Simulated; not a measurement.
# 128-atom supercell of rocksalt NaF, part 2 of 2

PAW. The steps go on from the part before.

## (4) r²SCAN on the same atoms

File in.yaml:

```yaml
crystal:
  lattice:
    - [0.000000, 9.260000, 9.260000]
    - [9.260000, 0.000000, 9.260000]
    - [9.260000, 9.260000, 0.000000]
  atoms:
    - { symbol: F, position: [0.375000, 0.125000, 0.125000] }
    - { symbol: F, position: [0.875000, 0.125000, 0.125000] }
    - { symbol: F, position: [0.125000, 0.375000, 0.375000] }
    - { symbol: F, position: [0.375000, 0.625000, 0.125000] }
    - { symbol: F, position: [0.375000, 0.125000, 0.625000] }
    - { symbol: F, position: [0.625000, 0.375000, 0.375000] }
    - { symbol: F, position: [0.875000, 0.625000, 0.125000] }
    - { symbol: F, position: [0.875000, 0.125000, 0.625000] }
    - { symbol: F, position: [0.125000, 0.875000, 0.375000] }
    - { symbol: F, position: [0.125000, 0.375000, 0.875000] }
    - { symbol: F, position: [0.375000, 0.625000, 0.625000] }
    - { symbol: F, position: [0.625000, 0.875000, 0.375000] }
    - { symbol: F, position: [0.625000, 0.375000, 0.875000] }
    - { symbol: F, position: [0.875000, 0.625000, 0.625000] }
    - { symbol: F, position: [0.125000, 0.875000, 0.875000] }
    - { symbol: F, position: [0.625000, 0.875000, 0.875000] }
    - { symbol: F, position: [0.125000, 0.375000, 0.125000] }
    - { symbol: F, position: [0.375000, 0.125000, 0.375000] }
    - { symbol: F, position: [0.625000, 0.375000, 0.125000] }
    - { symbol: F, position: [0.875000, 0.125000, 0.375000] }
    - { symbol: F, position: [0.125000, 0.875000, 0.125000] }
    - { symbol: F, position: [0.125000, 0.375000, 0.625000] }
    - { symbol: F, position: [0.375000, 0.625000, 0.375000] }
    - { symbol: F, position: [0.625000, 0.875000, 0.125000] }
    - { symbol: F, position: [0.375000, 0.125000, 0.875000] }
    - { symbol: F, position: [0.625000, 0.375000, 0.625000] }
    - { symbol: F, position: [0.875000, 0.625000, 0.375000] }
    - { symbol: F, position: [0.875000, 0.125000, 0.875000] }
    - { symbol: F, position: [0.125000, 0.875000, 0.625000] }
    - { symbol: F, position: [0.375000, 0.625000, 0.875000] }
    - { symbol: F, position: [0.625000, 0.875000, 0.625000] }
    - { symbol: F, position: [0.875000, 0.625000, 0.875000] }
    - { symbol: F, position: [0.125000, 0.125000, 0.375000] }
    - { symbol: F, position: [0.375000, 0.375000, 0.125000] }
    - { symbol: F, position: [0.625000, 0.125000, 0.375000] }
    - { symbol: F, position: [0.875000, 0.375000, 0.125000] }
    - { symbol: F, position: [0.125000, 0.625000, 0.375000] }
    - { symbol: F, position: [0.375000, 0.875000, 0.125000] }
    - { symbol: F, position: [0.125000, 0.125000, 0.875000] }
    - { symbol: F, position: [0.375000, 0.375000, 0.625000] }
    - { symbol: F, position: [0.625000, 0.625000, 0.375000] }
    - { symbol: F, position: [0.875000, 0.875000, 0.125000] }
    - { symbol: F, position: [0.625000, 0.125000, 0.875000] }
    - { symbol: F, position: [0.875000, 0.375000, 0.625000] }
    - { symbol: F, position: [0.125000, 0.625000, 0.875000] }
    - { symbol: F, position: [0.375000, 0.875000, 0.625000] }
    - { symbol: F, position: [0.625000, 0.625000, 0.875000] }
    - { symbol: F, position: [0.875000, 0.875000, 0.625000] }
    - { symbol: F, position: [0.125000, 0.125000, 0.125000] }
    - { symbol: F, position: [0.625000, 0.125000, 0.125000] }
    - { symbol: F, position: [0.125000, 0.625000, 0.125000] }
    - { symbol: F, position: [0.125000, 0.125000, 0.625000] }
    - { symbol: F, position: [0.375000, 0.375000, 0.375000] }
    - { symbol: F, position: [0.625000, 0.625000, 0.125000] }
    - { symbol: F, position: [0.625000, 0.125000, 0.625000] }
    - { symbol: F, position: [0.875000, 0.375000, 0.375000] }
    - { symbol: F, position: [0.125000, 0.625000, 0.625000] }
    - { symbol: F, position: [0.375000, 0.875000, 0.375000] }
    - { symbol: F, position: [0.375000, 0.375000, 0.875000] }
    - { symbol: F, position: [0.625000, 0.625000, 0.625000] }
    - { symbol: F, position: [0.875000, 0.875000, 0.375000] }
    - { symbol: F, position: [0.875000, 0.375000, 0.875000] }
    - { symbol: F, position: [0.375000, 0.875000, 0.875000] }
    - { symbol: F, position: [0.875000, 0.875000, 0.875000] }
    - { symbol: Na, position: [0.000000, 0.000000, 0.000000] }
    - { symbol: Na, position: [0.500000, 0.000000, 0.000000] }
    - { symbol: Na, position: [0.000000, 0.500000, 0.000000] }
    - { symbol: Na, position: [0.000000, 0.000000, 0.500000] }
    - { symbol: Na, position: [0.250000, 0.250000, 0.250000] }
    - { symbol: Na, position: [0.500000, 0.500000, 0.000000] }
    - { symbol: Na, position: [0.500000, 0.000000, 0.500000] }
    - { symbol: Na, position: [0.750000, 0.250000, 0.250000] }
    - { symbol: Na, position: [0.000000, 0.500000, 0.500000] }
    - { symbol: Na, position: [0.250000, 0.750000, 0.250000] }
    - { symbol: Na, position: [0.250000, 0.250000, 0.750000] }
    - { symbol: Na, position: [0.500000, 0.500000, 0.500000] }
    - { symbol: Na, position: [0.750000, 0.750000, 0.250000] }
    - { symbol: Na, position: [0.750000, 0.250000, 0.750000] }
    - { symbol: Na, position: [0.250000, 0.750000, 0.750000] }
    - { symbol: Na, position: [0.750000, 0.750000, 0.750000] }
    - { symbol: Na, position: [0.000000, 0.000000, 0.250000] }
    - { symbol: Na, position: [0.250000, 0.250000, 0.000000] }
    - { symbol: Na, position: [0.500000, 0.000000, 0.250000] }
    - { symbol: Na, position: [0.750000, 0.250000, 0.000000] }
    - { symbol: Na, position: [0.000000, 0.500000, 0.250000] }
    - { symbol: Na, position: [0.250000, 0.750000, 0.000000] }
    - { symbol: Na, position: [0.000000, 0.000000, 0.750000] }
    - { symbol: Na, position: [0.250000, 0.250000, 0.500000] }
    - { symbol: Na, position: [0.500000, 0.500000, 0.250000] }
    - { symbol: Na, position: [0.750000, 0.750000, 0.000000] }
    - { symbol: Na, position: [0.500000, 0.000000, 0.750000] }
    - { symbol: Na, position: [0.750000, 0.250000, 0.500000] }
    - { symbol: Na, position: [0.000000, 0.500000, 0.750000] }
    - { symbol: Na, position: [0.250000, 0.750000, 0.500000] }
    - { symbol: Na, position: [0.500000, 0.500000, 0.750000] }
    - { symbol: Na, position: [0.750000, 0.750000, 0.500000] }
    - { symbol: Na, position: [0.000000, 0.250000, 0.000000] }
    - { symbol: Na, position: [0.250000, 0.000000, 0.250000] }
    - { symbol: Na, position: [0.500000, 0.250000, 0.000000] }
    - { symbol: Na, position: [0.750000, 0.000000, 0.250000] }
    - { symbol: Na, position: [0.000000, 0.750000, 0.000000] }
    - { symbol: Na, position: [0.000000, 0.250000, 0.500000] }
    - { symbol: Na, position: [0.250000, 0.500000, 0.250000] }
    - { symbol: Na, position: [0.500000, 0.750000, 0.000000] }
    - { symbol: Na, position: [0.250000, 0.000000, 0.750000] }
    - { symbol: Na, position: [0.500000, 0.250000, 0.500000] }
    - { symbol: Na, position: [0.750000, 0.500000, 0.250000] }
    - { symbol: Na, position: [0.750000, 0.000000, 0.750000] }
    - { symbol: Na, position: [0.000000, 0.750000, 0.500000] }
    - { symbol: Na, position: [0.250000, 0.500000, 0.750000] }
    - { symbol: Na, position: [0.500000, 0.750000, 0.500000] }
    - { symbol: Na, position: [0.750000, 0.500000, 0.750000] }
    - { symbol: Na, position: [0.250000, 0.000000, 0.000000] }
    - { symbol: Na, position: [0.750000, 0.000000, 0.000000] }
    - { symbol: Na, position: [0.000000, 0.250000, 0.250000] }
    - { symbol: Na, position: [0.250000, 0.500000, 0.000000] }
    - { symbol: Na, position: [0.250000, 0.000000, 0.500000] }
    - { symbol: Na, position: [0.500000, 0.250000, 0.250000] }
    - { symbol: Na, position: [0.750000, 0.500000, 0.000000] }
    - { symbol: Na, position: [0.750000, 0.000000, 0.500000] }
    - { symbol: Na, position: [0.000000, 0.750000, 0.250000] }
    - { symbol: Na, position: [0.000000, 0.250000, 0.750000] }
    - { symbol: Na, position: [0.250000, 0.500000, 0.500000] }
    - { symbol: Na, position: [0.500000, 0.750000, 0.250000] }
    - { symbol: Na, position: [0.500000, 0.250000, 0.750000] }
    - { symbol: Na, position: [0.750000, 0.500000, 0.500000] }
    - { symbol: Na, position: [0.000000, 0.750000, 0.750000] }
    - { symbol: Na, position: [0.500000, 0.750000, 0.750000] }
kpoints:
  mp_grid: { grid: [1, 1, 1] }
hamiltonian:
  xc: r2scan
scf:
  occupations: { method: fermi_dirac, width: 0.01 }
output:
  forces: true
  eigenvalues: true
  populations: true
  eigenstates: { kpoints: [[0, 0, 0]], e_range: [-6.0, 6.0], localisation: true }
```

Standard output:

```text
Pseudopotentials: kind: paw
Functional definition: r2SCAN
  parameter k0 = 0.174
  parameter k1 = 0.065
  parameter a1 = 4.9479
  exchange = r2scan_x(k0 = k0, k1 = k1, a1 = a1)
  correlation = r2scan_c
Crystal: 128 atoms, lattice volume = 1588.046 Å³
Basis set: ecut = 500 eV, 40533 PW (Γ), exchange–correlation on 384×384×384 points (64 copies of the dense FFT grid, shifted against one another)
Bands: 640, of which v1, the nominal top of the filled ones, is band 512 counted from 1 (511 counted from 0)
Symmetry: 3072 space group operations
Space group: Fm-3m (ITA 225), of the structure as read, at distance tolerance 1.2e-4 Å
k-points: 1
Non-local potential: F, projectors of the file, l = 0: 2, l = 1: 2, l = 2: 1
Non-local potential: Na, projectors of the file, l = 0: 3, l = 1: 2, l = 2: 1
PAW form: soft (Blöchl's): semilocal exchange-correlation on the pseudo side does not see the compensation charge
PAW frozen core: F, regenerated for the run's functional (the file was generated under x = pbe(κ = 0.804, μ = 0.2195149727645171), c = pbe(β = 0.06672455060314922))
PAW frozen core: Na, regenerated for the run's functional (the file was generated under x = pbe(κ = 0.804, μ = 0.2195149727645171), c = pbe(β = 0.06672455060314922))
PAW one-centre angular grid: F, 302 points (default); XC on 160 Gauss nodes
PAW one-centre angular grid: Na, 302 points (default); XC on 339 of its mesh's 2595 points in the sphere
Initial density: superposition of atomic densities (neutral atoms: chi_scale 0, normalization atom), corrected by the library's trained network
Initial wavefunctions: pseudopotential atomic-orbital guess
Functional: x = r2scan, c = r2scan; τ floored in thin density (d = 2e-4 eV/Å³)
SCF iter   1: F=—  HF=-147285.688755 eV  |F-HF|=—  |Δ(HF+E_count)|=         —  Δρ=9.65e-3  dr2=9.33e-1  dr2_τ=1.75e0  ethr=1.77e-3  ⟨swp⟩=6.0  Hψ=2188  notcnv=0  defer=3
preconditioner: auto → Resta (q_TF=auto, 2.536 Å⁻¹)  ε∞=2.3  [insulator: Δε(μ)=7.368 eV  Ē_g=24.903 eV  σ=0.010 eV  W_gap=1.00  n_scr=410 (ndim 8)  ℏωp=27.9 eV  f_vac=0.108  D(μ)=0.00/eV (n_scr^D=0)  ε∞_Penn≈2.3]
SCF iter   2: F=—  HF=-147287.687540 eV  |F-HF|=—  |Δ(HF+E_count)|=    2.00e0  Δρ=3.62e-3  dr2=7.93e-2  dr2_τ=2.97e-2  ethr=9.11e-5  ⟨swp⟩=3.0  Hψ=1265  notcnv=0  defer=119
SCF iter   3: F=—  HF=-147287.699588 eV  |F-HF|=—  |Δ(HF+E_count)|=   1.20e-2  Δρ=1.18e-3  dr2=1.53e-2  dr2_τ=2.29e-3  ethr=7.74e-6  ⟨swp⟩=2.0  Hψ=914  notcnv=0  defer=119
SCF iter   4: F=—  HF=-147287.699973 eV  |F-HF|=—  |Δ(HF+E_count)|=   3.85e-4  Δρ=4.47e-4  dr2=1.05e-3  dr2_τ=2.42e-4  ethr=1.49e-6  ⟨swp⟩=2.0  Hψ=722  notcnv=0  defer=119
SCF iter   5: F=—  HF=-147287.696114 eV  |F-HF|=—  |Δ(HF+E_count)|=   3.86e-3  Δρ=6.04e-5  dr2=2.19e-5  dr2_τ=9.24e-6  ethr=1.03e-7  ⟨swp⟩=2.0  Hψ=713  notcnv=0  defer=119
SCF iter   6: F=—  HF=-147287.703499 eV  |F-HF|=—  |Δ(HF+E_count)|=   7.38e-3  Δρ=1.18e-5  dr2=7.90e-7  dr2_τ=1.56e-7  ethr=2.14e-9  ⟨swp⟩=2.0  Hψ=969  notcnv=0  defer=119
SCF iter   7: F=-147287.703499 eV  HF=-147287.703499 eV  |F-HF|=9.72e-9  |Δ(HF+E_count)|=   2.70e-8  Δρ=1.06e-6  dr2=8.99e-9  dr2_τ=1.69e-9  ethr=9.77e-12  ⟨swp⟩=11.0  Hψ=3059  notcnv=0
SCF 1 converged in 7 iterations: F = -147287.703499 eV  dr2 = 8.99e-9
NSCF: frozen V_eff on 1 k-points
SCF converged after 7 iterations
Free energy (F): -147287.703499 eV
Harris-Foulkes:  -147287.703499 eV  (|F-HF|=9.72e-9)
Internal energy: -147287.703499 eV  (E = F + TS)
E sigma→0 (E₀):  -147287.703499 eV
Fermi energy:    3.984532 eV
--- Per-component energies (eV) ---
  E_band       = -16131.598993
  E_kinetic    = 21164.556081
  E_local      = -108492.399998  (includes V_loc(G=0)·N_el)
  E_nonlocal   = 12081.883208
  E_hartree    = 38574.442721
  E_xc         = -7507.519047
  E_vxc        = -11105.532217  (∫ρ·V_xc dr)
  E_paw        = -30121.454847  (= ΣΔE_a)
  E_vpaw       = -7810.057723  (= ΣTr[D̂ρ^β])
  E_aug_tail   = 0.068454  (compensation charges beyond the density's cutoff)
  E_vtau       = 881.014640  (kinetic-family band-sum trace: ∫τ·v_τ [+ j·A + Jᵃ·Aᵃ] dr)
  E_ewald      = -72983.589908
  E_core_change = -3.690163  (= ΣΔE_core)
  E_smearing   = -0.000000  (= −TS)
  E_closure    = -0.000000  (closes the sum)
  Σ components = -147287.703499   (vs F -147287.703499, Δ=0.00e0)
--- Forces (eV/Å), atoms counted from 1 ---
  atom   1  F      0.00000000    -0.00000000     0.00000000
  atom   2  F      0.00000000     0.00000000     0.00000000
  atom   3  F      0.00000000     0.00000000     0.00000000
  atom   4  F      0.00000000    -0.00000000    -0.00000000
  atom   5  F      0.00000000     0.00000000     0.00000000
  atom   6  F      0.00000000     0.00000000     0.00000000
  atom   7  F      0.00000000    -0.00000000     0.00000000
  atom   8  F      0.00000000     0.00000000     0.00000000
  atom   9  F      0.00000000    -0.00000000    -0.00000000
  atom  10  F      0.00000000     0.00000000    -0.00000000
  atom  11  F      0.00000000    -0.00000000    -0.00000000
  atom  12  F      0.00000000     0.00000000    -0.00000000
  atom  13  F      0.00000000     0.00000000     0.00000000
  atom  14  F      0.00000000    -0.00000000     0.00000000
  atom  15  F      0.00000000    -0.00000000    -0.00000000
  atom  16  F      0.00000000     0.00000000     0.00000000
  atom  17  F      0.00000000     0.00000000     0.00000000
  atom  18  F      0.00000000    -0.00000000    -0.00000000
  atom  19  F      0.00000000     0.00000000    -0.00000000
  atom  20  F      0.00000000    -0.00000000    -0.00000000
  atom  21  F      0.00000000     0.00000000    -0.00000000
  atom  22  F      0.00000000     0.00000000     0.00000000
  atom  23  F      0.00000000    -0.00000000    -0.00000000
  atom  24  F      0.00000000     0.00000000    -0.00000000
  atom  25  F      0.00000000     0.00000000     0.00000000
  atom  26  F      0.00000000     0.00000000     0.00000000
  atom  27  F      0.00000000    -0.00000000    -0.00000000
  atom  28  F      0.00000000     0.00000000     0.00000000
  atom  29  F      0.00000000     0.00000000     0.00000000
  atom  30  F      0.00000000    -0.00000000     0.00000000
  atom  31  F      0.00000000     0.00000000     0.00000000
  atom  32  F      0.00000000    -0.00000000     0.00000000
  atom  33  F      0.00000000     0.00000000    -0.00000000
  atom  34  F      0.00000000    -0.00000000    -0.00000000
  atom  35  F      0.00000000     0.00000000    -0.00000000
  atom  36  F      0.00000000     0.00000000     0.00000000
  atom  37  F      0.00000000    -0.00000000    -0.00000000
  atom  38  F      0.00000000    -0.00000000     0.00000000
  atom  39  F      0.00000000     0.00000000     0.00000000
  atom  40  F      0.00000000    -0.00000000    -0.00000000
  atom  41  F      0.00000000     0.00000000    -0.00000000
  atom  42  F      0.00000000    -0.00000000    -0.00000000
  atom  43  F      0.00000000     0.00000000     0.00000000
  atom  44  F      0.00000000     0.00000000     0.00000000
  atom  45  F      0.00000000    -0.00000000    -0.00000000
  atom  46  F      0.00000000     0.00000000     0.00000000
  atom  47  F      0.00000000     0.00000000     0.00000000
  atom  48  F      0.00000000    -0.00000000     0.00000000
  atom  49  F      0.00000000     0.00000000    -0.00000000
  atom  50  F      0.00000000     0.00000000    -0.00000000
  atom  51  F      0.00000000     0.00000000     0.00000000
  atom  52  F      0.00000000     0.00000000     0.00000000
  atom  53  F      0.00000000    -0.00000000    -0.00000000
  atom  54  F      0.00000000     0.00000000     0.00000000
  atom  55  F      0.00000000     0.00000000     0.00000000
  atom  56  F      0.00000000    -0.00000000    -0.00000000
  atom  57  F      0.00000000     0.00000000     0.00000000
  atom  58  F      0.00000000    -0.00000000    -0.00000000
  atom  59  F      0.00000000    -0.00000000     0.00000000
  atom  60  F      0.00000000     0.00000000    -0.00000000
  atom  61  F      0.00000000    -0.00000000    -0.00000000
  atom  62  F      0.00000000    -0.00000000     0.00000000
  atom  63  F      0.00000000    -0.00000000     0.00000000
  atom  64  F      0.00000000    -0.00000000    -0.00000000
  atom  65  Na    -0.00000000    -0.00000000    -0.00000000
  atom  66  Na     0.00000000    -0.00000000    -0.00000000
  atom  67  Na    -0.00000000     0.00000000    -0.00000000
  atom  68  Na     0.00000000    -0.00000000     0.00000000
  atom  69  Na     0.00000000    -0.00000000    -0.00000000
  atom  70  Na     0.00000000     0.00000000    -0.00000000
  atom  71  Na     0.00000000     0.00000000     0.00000000
  atom  72  Na    -0.00000000    -0.00000000     0.00000000
  atom  73  Na    -0.00000000     0.00000000    -0.00000000
  atom  74  Na    -0.00000000    -0.00000000    -0.00000000
  atom  75  Na     0.00000000    -0.00000000    -0.00000000
  atom  76  Na    -0.00000000    -0.00000000    -0.00000000
  atom  77  Na    -0.00000000     0.00000000    -0.00000000
  atom  78  Na     0.00000000     0.00000000     0.00000000
  atom  79  Na     0.00000000    -0.00000000    -0.00000000
  atom  80  Na    -0.00000000     0.00000000    -0.00000000
  atom  81  Na     0.00000000    -0.00000000    -0.00000000
  atom  82  Na    -0.00000000    -0.00000000     0.00000000
  atom  83  Na     0.00000000    -0.00000000    -0.00000000
  atom  84  Na     0.00000000     0.00000000     0.00000000
  atom  85  Na     0.00000000    -0.00000000    -0.00000000
  atom  86  Na     0.00000000    -0.00000000    -0.00000000
  atom  87  Na    -0.00000000     0.00000000     0.00000000
  atom  88  Na     0.00000000    -0.00000000    -0.00000000
  atom  89  Na     0.00000000     0.00000000    -0.00000000
  atom  90  Na     0.00000000     0.00000000    -0.00000000
  atom  91  Na     0.00000000     0.00000000    -0.00000000
  atom  92  Na    -0.00000000     0.00000000     0.00000000
  atom  93  Na    -0.00000000     0.00000000     0.00000000
  atom  94  Na    -0.00000000    -0.00000000     0.00000000
  atom  95  Na    -0.00000000    -0.00000000    -0.00000000
  atom  96  Na    -0.00000000     0.00000000     0.00000000
  atom  97  Na     0.00000000     0.00000000    -0.00000000
  atom  98  Na    -0.00000000    -0.00000000    -0.00000000
  atom  99  Na     0.00000000     0.00000000     0.00000000
  atom 100  Na    -0.00000000     0.00000000    -0.00000000
  atom 101  Na    -0.00000000    -0.00000000     0.00000000
  atom 102  Na     0.00000000    -0.00000000     0.00000000
  atom 103  Na    -0.00000000     0.00000000     0.00000000
  atom 104  Na    -0.00000000    -0.00000000    -0.00000000
  atom 105  Na     0.00000000     0.00000000    -0.00000000
  atom 106  Na    -0.00000000     0.00000000     0.00000000
  atom 107  Na    -0.00000000     0.00000000    -0.00000000
  atom 108  Na     0.00000000     0.00000000     0.00000000
  atom 109  Na     0.00000000     0.00000000     0.00000000
  atom 110  Na    -0.00000000    -0.00000000     0.00000000
  atom 111  Na    -0.00000000    -0.00000000     0.00000000
  atom 112  Na    -0.00000000     0.00000000    -0.00000000
  atom 113  Na    -0.00000000     0.00000000    -0.00000000
  atom 114  Na     0.00000000     0.00000000     0.00000000
  atom 115  Na     0.00000000    -0.00000000    -0.00000000
  atom 116  Na    -0.00000000    -0.00000000    -0.00000000
  atom 117  Na     0.00000000    -0.00000000    -0.00000000
  atom 118  Na     0.00000000     0.00000000    -0.00000000
  atom 119  Na    -0.00000000     0.00000000    -0.00000000
  atom 120  Na    -0.00000000     0.00000000     0.00000000
  atom 121  Na     0.00000000    -0.00000000    -0.00000000
  atom 122  Na    -0.00000000    -0.00000000    -0.00000000
  atom 123  Na     0.00000000    -0.00000000    -0.00000000
  atom 124  Na    -0.00000000     0.00000000     0.00000000
  atom 125  Na    -0.00000000    -0.00000000    -0.00000000
  atom 126  Na     0.00000000     0.00000000     0.00000000
  atom 127  Na    -0.00000000     0.00000000     0.00000000
  atom 128  Na    -0.00000000     0.00000000     0.00000000
  max |Σ_I F_I| component: 1.46e-23 eV/Å
--- Band table (eV) ---
  k-point 0: bands = [... 500 lower levels ..., "0.2761", "0.2761", "0.2761", "0.2761", "0.2761", "0.2761", "0.2761", "0.2761", "0.2761", "0.4048", "0.4048", "0.4048", "7.5533", "9.4292", "9.4292", "9.4292", "9.4292", "9.4292", "9.4292", "9.4292", "9.4292", "10.0159", "10.0159", "10.0159", ... 116 higher levels ...]
--- Löwdin populations: 128 sites ---
  site symbol       q [e]
     0      F      7.7647
     1      F      7.7647
[... 126 atoms left out ...]
  spilling = 0.002722 (of n_electrons = 1024.000000)
```

It took 10 s on 1 × NVIDIA GB300 Max-Q with 8 threads of Arm Neoverse-V2, shared host; peak host memory 4.6 GiB.

At the Γ point alone the filled levels end at 0.405 eV and the empty ones begin at 7.553 eV, a spacing of 7.15 eV.

The states next to the gap (eigenstates.tsv), from the top filled level:

```tsv
level (eV)	spin	filling	atoms sharing it	main element	its share	largest atom
-0.13	both	2.00	42.0	F	0.97	–
-0.13	both	2.00	53.6	F	0.97	–
-0.13	both	2.00	56.4	F	0.97	–
-0.13	both	2.00	56.9	F	0.97	–
0.00	both	2.00	67.4	F	0.97	–
0.00	both	2.00	67.4	F	0.97	–
0.00	both	2.00	67.4	F	0.97	–
7.15	both	0.00	127.4	Na	0.53	–
```

The forces are under 0.005 eV/Å at this level too; no stress was asked, so this says nothing of the cell.

## (5) Results

This closing draws on all 2 parts. Changes of volume or cell count from the first structure of part 1.

| level | time | k points | top filled to lowest empty (eV) | energy (eV/atom) | pressure (GPa) |
| --- | --- | --- | --- | --- | --- |
| PBEsol, relaxation | 4 s (GPU) | (½, ½, ½) | 6.78 | -1139.4612 | -0.03 |
| HSE06 | 73 s (GPU) | Γ | 8.50 | -1148.7178 | - |
| r²SCAN | 10 s (GPU) | Γ | 7.15 | -1150.6852 | - |

| quantity | value |
| --- | --- |
| relaxation | 2 recorded steps, 0.00 eV gained |
| largest shift | 0.00 Å |
| relaxed cell | a = 13.096 Å, b = 13.096 Å, c = 13.096 Å, α = 60.00°, β = 60.00°, γ = 60.00° |

**Reading.** The atoms kept their fractional positions, and energy and volume hardly changed. At the same k points, r²SCAN gives a spacing 1.35 eV smaller than the 8.50 eV of HSE06. The relaxation ran on other k points, so part of any difference from the later rows can come from the mesh. The HSE06 single point took about 7.1 times as long as the r²SCAN one on the same kind of device. With one k point the spacing samples only the states that fold onto it, so it can exceed the gap over the zone.
